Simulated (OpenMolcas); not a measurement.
# Pd⁵⁺ among point charges: CASSCF and CASPT2 levels and susceptibility

How does a field of 6 point charges split the states of Pd⁵⁺, and what χT follows?

The numbers are computed with OpenMolcas 26.06 (state-averaged CASSCF and CASPT2, spin-orbit coupling by RASSI with atomic mean-field integrals), except any that are marked as measured or tabulated.

### 1 The atom as given

```
Species                           : Pd⁵⁺ (palladium, Z = 46, 41 electrons)
Basis                             : ANO-RCC-VTZP [7s6p4d2f1g], 68 functions
Scalar Hamiltonian                : DKH2, point nucleus
Inactive shells                   : 1s 2s 2p 3s 3p 3d 4s 4p
Active space                      : 5 electrons in 5 orbitals (4d)
Some configurations of this space : 4d5
Orbitals                          : optimised for each spin and parity, averaged over all roots
```

The outer shells:

4d5
```
4d [↑ ][↑ ][↑ ][↑ ][↑ ]
```

The ion sits among 6 point charges of -1 e arranged as a trigonal prism (D3h), 1.85 Å from the ion, with a polar angle of 58.4° against the regular 49.1°.

The work runs as a chain of OpenMolcas steps in one folder; each step below is one input file. Labels, J, g values, rates, χT and fits are worked out afterwards by a script from the matrices that RASSI stores.

### 2 One- and two-electron integrals

a.inp reads:

```
&GATEWAY
Coord
1

Pd 0.0 0.0 0.0
Basis=ANO-RCC-VTZP
Group=NoSym
NoMove
AngMom=0.0 0.0 0.0
AMFI
XField
6 Angstrom 0
1.576185 0.000000 0.968576 -1.000000
-0.788093 1.365016 0.968576 -1.000000
-0.788093 -1.365016 0.968576 -1.000000
1.576185 0.000000 -0.968576 -1.000000
-0.788093 1.365016 -0.968576 -1.000000
-0.788093 -1.365016 -0.968576 -1.000000
&SEWARD
```

Started as:

```console
$ OMP_NUM_THREADS=1 MOLCAS_MEM=1689 MOLCAS_PROJECT=a pymolcas a.inp > a.log
```

The log of the run:

```text
Basis set label: PD.ANO-RCC...7S6P4D2F1G.

      Electronic valence basis set:
      ------------------
      Associated Effective Charge  46.000000 au
      Associated Actual Charge     46.000000 au
      Nuclear Model: Point charge

      Shell  nPrim  nBasis  Cartesian Spherical Contaminant
         s      21       7        X
         p      18       6        X
         d      13       4                 X
         f       6       2                 X
         g       4       1                 X
                  Relativistic Douglas-Kroll-Hess integrals:
                    - DKH order of Hamiltonian: 2
                    - DKH order of Properties : 0
                  Atomic mean-field integrals
```

### 3 Reference wave functions, sextets, 1 root

a.inp reads:

```
&RASSCF
FileOrb=start.orb
Symmetry=1
Spin=6
nActEl=5 0 0
Inactive=18
Ras2=5
CIRoot=1 1 1
SDav=1
CIMx=300
Iter=120 100
PrWF=0.3
OrbListing=Nothing
MaxOrb=0
>>> COPY $Project.JobIph JOB001
```

start.orb holds the contracted functions of the basis, ordered by shell, or the orbitals of the step before.

The log of the run:

```text
Wave function specifications:
      -----------------------------

      Number of closed shell electrons          36
      Number of electrons in active shells       5
      Max number of holes in RAS1 space          0
      Max nr of electrons in RAS3 space          0
      Number of inactive orbitals               18
      Number of active orbitals                  5
      Number of secondary orbitals              45
      Spin quantum number                      2.5
      State symmetry                             1
Orbital specifications:
      -----------------------

      Symmetry species                           1
                                                 a
      Frozen orbitals                            0
      Inactive orbitals                         18
      Active orbitals                            5
      RAS1 orbitals                              0
      RAS2 orbitals                              5
      RAS3 orbitals                              0
      Secondary orbitals                        45
      Deleted orbitals                           0
      Number of basis functions                 68
      Number of CSFs                             1
      Number of root(s) required                 1
      Iter CI   SX   CI       RASSCF       Energy    max ROT     max BLB   max BLB  Level Ln srch  Step   QN
          iter iter root      energy       change     param      element    value   shift minimum  type update
 Nr of preliminary CI iterations:   1
      Total energies have been shifted. Add                -5000.00 au
        1   1   10    1   -43.41223368    0.00E+00   2.39E-01*  16  27 1  7.50E-01*  0.00   0.00    SX    NO
        2   1   11    1   -44.47047982   -1.06E+00*  4.97E-02   18  32 1  1.97E-01*  0.00   0.00    SX    NO
        3   1   10    1   -44.52201479   -5.15E-02* -8.19E-03   11  42 1  3.34E-02*  0.00   0.00    SX    NO
        4   1    9    1   -44.52319188   -1.18E-03* -1.78E-03   18  32 1  1.12E-02*  0.00   0.00    SX    NO
        5   1    9    1   -44.52330190   -1.10E-04*  5.80E-04   16  30 1 -3.53E-03*  0.00   0.73    QN   YES
        6   1    7    1   -44.52331978   -1.79E-05* -2.13E-05   15  26 1 -8.67E-05   0.00   1.00    QN   YES
        7   1    5    1   -44.52331979   -1.11E-08* -4.67E-06   15  26 1 -1.33E-05   0.00   1.04    QN   YES
        8   1    3    1   -44.52331979   -3.10E-10   1.01E-06   17  19 1 -2.11E-06   0.00   1.07    QN   YES
      Convergence after  8 iterations
        9   1    3    1   -44.52331979   -1.18E-11   1.01E-06   15  26 1  4.29E-07   0.00   1.07    QN   YES
      Natural orbitals and occupation numbers for root  1
      sym 1:   1.000000   1.000000   1.000000   1.000000   1.000000
::    RASSCF root number  1 Total energy:  -5044.52331979
```

### 4 CASSCF: quartets, 24 roots

a.inp reads:

```
&RASSCF
FileOrb=start.orb
Symmetry=1
Spin=4
nActEl=5 0 0
Inactive=18
Ras2=5
CIRoot=24 24 1
SDav=24
CIMx=300
Iter=120 100
PrWF=0.3
OrbListing=Nothing
MaxOrb=0
>>> COPY $Project.JobIph JOB002
```

The log of the run, cut to the lines that bear on the results:

```text
[...]
      Number of active orbitals                  5
[...]
      Spin quantum number                      1.5
[...]
      Active orbitals                            5
[...]
      Number of CSFs                            24
      Number of root(s) required                24
[...]
      Convergence after  7 iterations
[...]
      Natural orbitals and occupation numbers for root  1
      sym 1:   1.035738   0.964262   0.999625   0.499609   1.500766
      Natural orbitals and occupation numbers for root  2
      sym 1:   1.035738   0.499610   1.500766   0.964262   0.999625
      Natural orbitals and occupation numbers for root  3
      sym 1:   0.859868   1.000000   1.140148   1.000000   0.999984
::    RASSCF root number  1 Total energy:  -5044.37631861
::    RASSCF root number  2 Total energy:  -5044.37631860
::    RASSCF root number  3 Total energy:  -5044.37443036
[...]
::    RASSCF root number 21 Total energy:  -5044.27381511
::    RASSCF root number 22 Total energy:  -5044.27381511
::    RASSCF root number 23 Total energy:  -5044.27163368
::    RASSCF root number 24 Total energy:  -5044.27163367
```

### 5 CASSCF: doublets, 75 roots

a.inp reads:

```
&RASSCF
FileOrb=start.orb
Symmetry=1
Spin=2
nActEl=5 0 0
Inactive=18
Ras2=5
CIRoot=75 75 1
SDav=75
CIMx=300
Iter=120 100
PrWF=0.3
OrbListing=Nothing
MaxOrb=0
>>> COPY $Project.JobIph JOB003
```

Started as:

```console
$ OMP_NUM_THREADS=1 MOLCAS_MEM=1689 MOLCAS_PROJECT=a pymolcas a.inp > a.log
```

The log of the run, cut to the lines that bear on the results:

```text
[...]
      Number of active orbitals                  5
[...]
      Spin quantum number                      0.5
[...]
      Active orbitals                            5
[...]
      Number of CSFs                            75
      Number of root(s) required                75
[...]
      Convergence after  7 iterations
[...]
      Natural orbitals and occupation numbers for root  1
      sym 1:   1.428908   0.785545   0.999673   0.785547   1.000327
      Natural orbitals and occupation numbers for root  2
      sym 1:   1.428908   0.785546   1.000326   0.785546   0.999674
      Natural orbitals and occupation numbers for root  3
      sym 1:   1.293710   0.815805   0.983587   0.815303   1.091595
::    RASSCF root number  1 Total energy:  -5044.31115258
::    RASSCF root number  2 Total energy:  -5044.31115258
::    RASSCF root number  3 Total energy:  -5044.30987506
[...]
::    RASSCF root number 27 Total energy:  -5044.26549168
::    RASSCF root number 28 Total energy:  -5044.26195595
::    RASSCF root number 29 Total energy:  -5044.26191024
::    RASSCF root number 30 Total energy:  -5044.26097544
```

### 6 State interaction with spin-orbit coupling

a.inp reads:

```
&RASSI
NrOfJobIphs=3 1 24 75
1
1 2 3 4 5 6 7 8 9 10 11 12 13 14 15 16 17 18 19 20 21 22 23 24
1 2 3 4 5 6 7 8 9 10 11 12 13 14 15 16 17 18 19 20 21 22 23 24 25 26 27
28 29 30 31 32 33 34 35 36 37 38 39 40 41 42 43 44 45 46 47 48 49 50 51
52 53 54 55 56 57 58 59 60 61 62 63 64 65 66 67 68 69 70 71 72 73 74 75
IphNames
JOB001
JOB002
JOB003
EJob
SpinOrbit
DIPRint=1.0
SOCoupling=1000.0
Subsets=2
Property=9
'ANGMOM' 1 'ANGMOM' 2 'ANGMOM' 3 'MLTPL  1' 1 'MLTPL  1' 2 'MLTPL  1' 3
'AMFI' 1 'AMFI' 2 'AMFI' 3
SOProperty=3
'ANGMOM' 1 'ANGMOM' 2 'ANGMOM' 3
```

The log of the run:

```text
SPIN-FREE ENERGIES:
  (Shifted by EMIN (a.u.) =      -5044.5233197894)

 SF State       Relative EMIN(au)   Rel lowest level(eV)    D:o, cm**(-1)      L_eff

     1             0.0000000000        0.0000000000              0.0000         0.0
     2             0.1470011806        4.0001059045          32263.0299         3.8
     3             0.1470011887        4.0001061253          32263.0317         3.8
     4             0.1488894316        4.0514878322          32677.4531         4.0
     5             0.1488894324        4.0514878541          32677.4533         4.0
     6             0.1496636323        4.0725549066          32847.3705         4.0
     7             0.1496636323        4.0725549066          32847.3705         4.0
     8             0.1497365904        4.0745401975          32863.3830         4.0
     9             0.1499766658        4.0810729819          32916.0734         4.0
    10             0.1499879812        4.0813808882          32918.5569         4.0
    11             0.1745137795        4.7487618586          38301.3474         1.6
    12             0.1745137922        4.7487622047          38301.3502         1.6
    13             0.1751594695        4.7663319782          38443.0600         1.0
    14             0.1824710608        4.9652905136          40047.7688         2.0
    15             0.1824710624        4.9652905585          40047.7692         2.0
    16             0.1836757941        4.9980729784          40312.1772         2.0
    17             0.1871953586        5.0938452071          41084.6323         1.8
    18             0.1871953757        5.0938456723          41084.6361         1.8
    26             0.2121672109        5.7733639238          46565.3204         6.0
    27             0.2121672109        5.7733639238          46565.3204         6.0
    28             0.2134447311        5.8081270189          46845.7037         5.9
    29             0.2134447321        5.8081270469          46845.7039         5.9
    30             0.2138567627        5.8193389717          46936.1342         5.9
    31             0.2138659576        5.8195891778          46938.1522         5.9
    32             0.2141378509        5.8269877701          46997.8259         6.0
    33             0.2141378528        5.8269878221          46997.8263         6.0
    34             0.2143950051        5.8339852939          47054.2647         6.0
    35             0.2143950051        5.8339852939          47054.2647         6.0
    36             0.2147354384        5.8432489539          47128.9812         6.0
    37             0.2149221687        5.8483301440          47169.9637         6.0
    38             0.2149225402        5.8483402547          47170.0453         6.0
    39             0.2383548303        6.4859653514          52312.8385         2.5
    40             0.2383548399        6.4859656132          52312.8406         2.5
    41             0.2426514983        6.6028836423          53255.8481         2.4
    42             0.2426515006        6.6028837054          53255.8486         2.4
    43             0.2444808028        6.6526615559          53657.3341         2.0
    44             0.2486300728        6.7655689443          54567.9936         3.0
    45             0.2488726440        6.7721696432          54621.2318         3.2
    46             0.2488816483        6.7724146615          54623.2080         3.2
    19             0.2489333970        6.7738228159          54634.5655         3.0
Eigenvalues of complex Hamiltonian:
   -----------------------------------
  (Shifted by EMIN (a.u.) =      -5044.5233197894)

 SO State       Relative EMIN(au)   Rel lowest level(eV)    D:o, cm**(-1)     J-value

     1            -0.0023474665        0.0000000000              0.0000         2.5
     2            -0.0023474665        0.0000000000              0.0000         2.5
     3            -0.0023407895        0.0001816904              1.4654         2.1
     4            -0.0023407895        0.0001816904              1.4654         2.1
     5            -0.0023284400        0.0005177391              4.1758         1.2
     6            -0.0023284400        0.0005177391              4.1758         1.2
     7             0.1411361457        3.9043879917          31491.0129         2.7
     8             0.1411361457        3.9043879917          31491.0129         2.7
     9             0.1436174348        3.9719073088          32035.5929         3.6
    10             0.1436174348        3.9719073088          32035.5929         3.6
    11             0.1440406020        3.9834222737          32128.4674         3.1
    12             0.1440406020        3.9834222737          32128.4674         3.1
    13             0.1446539209        4.0001115315          32263.0753         2.2
    14             0.1446539209        4.0001115315          32263.0753         2.2
    15             0.1452370813        4.0159801345          32391.0642         3.5
    16             0.1452370813        4.0159801345          32391.0642         3.5
    17             0.1454839009        4.0226964381          32445.2349         4.6
    18             0.1454839009        4.0226964381          32445.2349         4.6
    19             0.1460398795        4.0378253862          32567.2581         3.8
    20             0.1460398795        4.0378253862          32567.2581         3.8
    21             0.1463686516        4.0467717300          32639.4152         4.3
    22             0.1463686516        4.0467717300          32639.4152         4.3
    23             0.1468569037        4.0600577481          32746.5742         3.9
    24             0.1468569037        4.0600577481          32746.5742         3.9
    25             0.1471163731        4.0671182686          32803.5211         3.6
    26             0.1471163731        4.0671182686          32803.5211         3.6
    27             0.1472638307        4.0711307945          32835.8843         4.8
    28             0.1472638307        4.0711307945          32835.8843         4.8
    29             0.1474536671        4.0762965068          32877.5486         2.9
    30             0.1474536671        4.0762965068          32877.5486         2.9
    31             0.1475374495        4.0785763413          32895.9367         1.9
    32             0.1475374495        4.0785763413          32895.9367         1.9
    33             0.1475379217        4.0785891907          32896.0403         3.3
    34             0.1475379217        4.0785891907          32896.0403         3.3
    35             0.1476430781        4.0814506421          32919.1195         3.3
    36             0.1476430781        4.0814506421          32919.1195         3.3
    37             0.1478874283        4.0880997512          32972.7482         4.3
    38             0.1478874283        4.0880997512          32972.7482         4.3
    39             0.1488068150        4.1131175378          33174.5302         2.0
    40             0.1488068150        4.1131175378          33174.5302         2.0
    41             0.1489287120        4.1164345239          33201.2835         2.9
Weights of the five most important spin-orbit-free states for each spin-orbit state.

 SO State  Total energy (au)           Spin-free states, spin, and weights
 -------------------------------------------------------------------------------------------------------
    1        -0.002347       1 2.5  0.9864   13 1.5  0.0080   11 1.5  0.0021   12 1.5  0.0021   18 1.5  0.0003
    2        -0.002347       1 2.5  0.9864   13 1.5  0.0080   11 1.5  0.0021   12 1.5  0.0021   18 1.5  0.0003
    3        -0.002341       1 2.5  0.9865   13 1.5  0.0053   12 1.5  0.0029   11 1.5  0.0029   17 1.5  0.0007
    4        -0.002341       1 2.5  0.9865   13 1.5  0.0053   12 1.5  0.0029   11 1.5  0.0029   17 1.5  0.0007
    5        -0.002328       1 2.5  0.9867   12 1.5  0.0044   11 1.5  0.0044   18 1.5  0.0015   17 1.5  0.0015
    6        -0.002328       1 2.5  0.9867   12 1.5  0.0044   11 1.5  0.0044   18 1.5  0.0015   17 1.5  0.0015
    7         0.141136       2 1.5  0.3321    3 1.5  0.3321    4 1.5  0.0837    5 1.5  0.0837    8 1.5  0.0709
    8         0.141136       2 1.5  0.3321    3 1.5  0.3321    4 1.5  0.0837    5 1.5  0.0837    8 1.5  0.0709
    9         0.143617       2 1.5  0.4222    3 1.5  0.4222    4 1.5  0.0556    5 1.5  0.0556    8 1.5  0.0100
   10         0.143617       2 1.5  0.4222    3 1.5  0.4222    4 1.5  0.0556    5 1.5  0.0556    8 1.5  0.0100
   11         0.144041       2 1.5  0.4020    3 1.5  0.4020    4 1.5  0.0508    5 1.5  0.0508    8 1.5  0.0484
   12         0.144041       2 1.5  0.4020    3 1.5  0.4020    4 1.5  0.0508    5 1.5  0.0508    8 1.5  0.0484
```

These steps took 30 s in all on 1 thread of Arm Neoverse V1, shared host.

Spin-free states, with their symmetry labels:

| state | degeneracy | E (cm-1) | free-ion L (%) |
| --- | --- | --- | --- |
| 6A1 | 1 | 0 | S (100) |
| 4E | 2 | 32263 | G (92) |
| 4E | 2 | 32677 | G (99) |
| 4E | 2 | 32847 | G (100) |
| 4A1 | 1 | 32863 | G (100) |
| 4A1 | 1 | 32916 | G (100) |
| 4A2 | 1 | 32919 | G (100) |
| 4E | 2 | 38301 | P (71) |
| 4A2 | 1 | 38443 | P (100) |
| 4E | 2 | 40048 | D (97) |
| 4A1 | 1 | 40312 | D (100) |
| 4E | 2 | 41085 | D (78) |
| 2E | 2 | 46565 | I (95) |
| 2E | 2 | 46846 | I (97) |
| 2A2 | 1 | 46936 | I (97) |
| 2A1 | 1 | 46938 | I (97) |
| 2E | 2 | 46998 | I (98) |
| 2E | 2 | 47054 | I (99) |
| 2A1 | 1 | 47129 | I (100) |
| doublet | 2 | 47170 | I (100) |
| 2E | 2 | 52313 | D (65) |
| 2E | 2 | 53256 | D (91) |
| 2A1 | 1 | 53657 | D (100) |
| 2A2 | 1 | 54568 | F (99) |

With spin-orbit coupling:

```csv
E (cm-1),Degeneracy,Label,2S+1,g
0.0,2,E1/2,6,2.00 5.99 5.99
1.5,2,E3/2,6,0.00 0.00 5.99
4.2,2,E1/2,6,0.00 0.00 9.98
31491,2,E1/2,4,0.21 1.12 1.12
32036,2,E1/2,4,1.44 1.44 3.08
32128,2,E3/2,4,0.00 0.00 3.85
32263,2,E1/2,4,0.01 0.01 4.34
32391,2,E3/2,4,0.00 0.00 1.71
32445,2,E1/2,4,1.16 1.48 1.48
32567,2,E1/2,4,0.05 0.05 5.80
32639,2,E3/2,4,0.00 0.00 0.94
32747,2,E1/2,4,0.10 0.10 5.81
32804,2,E1/2,4,0.19 0.19 7.38
32836,2,E1/2,4,1.92 4.95 4.95
32878,2,E1/2,4,0.01 0.01 7.57
32896,2,E1/2,4,0.00 0.00 13.96
32896,2,E3/2,4,0.00 0.00 10.68
32919,2,E1/2,4,0.05 0.05 4.12
32973,2,E3/2,4,0.00 0.00 5.59
33175,2,E3/2,4,0.00 0.00 11.29
33201,2,E1/2,4,0.01 0.01 9.05
35544,2,E1/2,4,2.20 4.05 4.05
35846,2,E3/2,4,0.00 0.00 4.75
36436,2,E1/2,4,1.41 2.97 2.97
```

The table of states holds 24 of 66 computed; the rest, higher up, is left out. Labels of spin-orbit levels are those of the rotation subgroup (D3 for D3h). Principal g values are given for doublets only; a zero marks a field direction without first-order Zeeman splitting.

Powder χT (cm³ K/mol): 4.12 at 2 K, 4.31 at 5 K, 4.35 at 10 K, 4.36 at 20 K, 4.36 at 50 K, 4.36 at 100 K, 4.36 at 150 K, 4.36 at 200 K, 4.36 at 250 K, 4.36 at 300 K.

(Continued in part 2 of 2.)
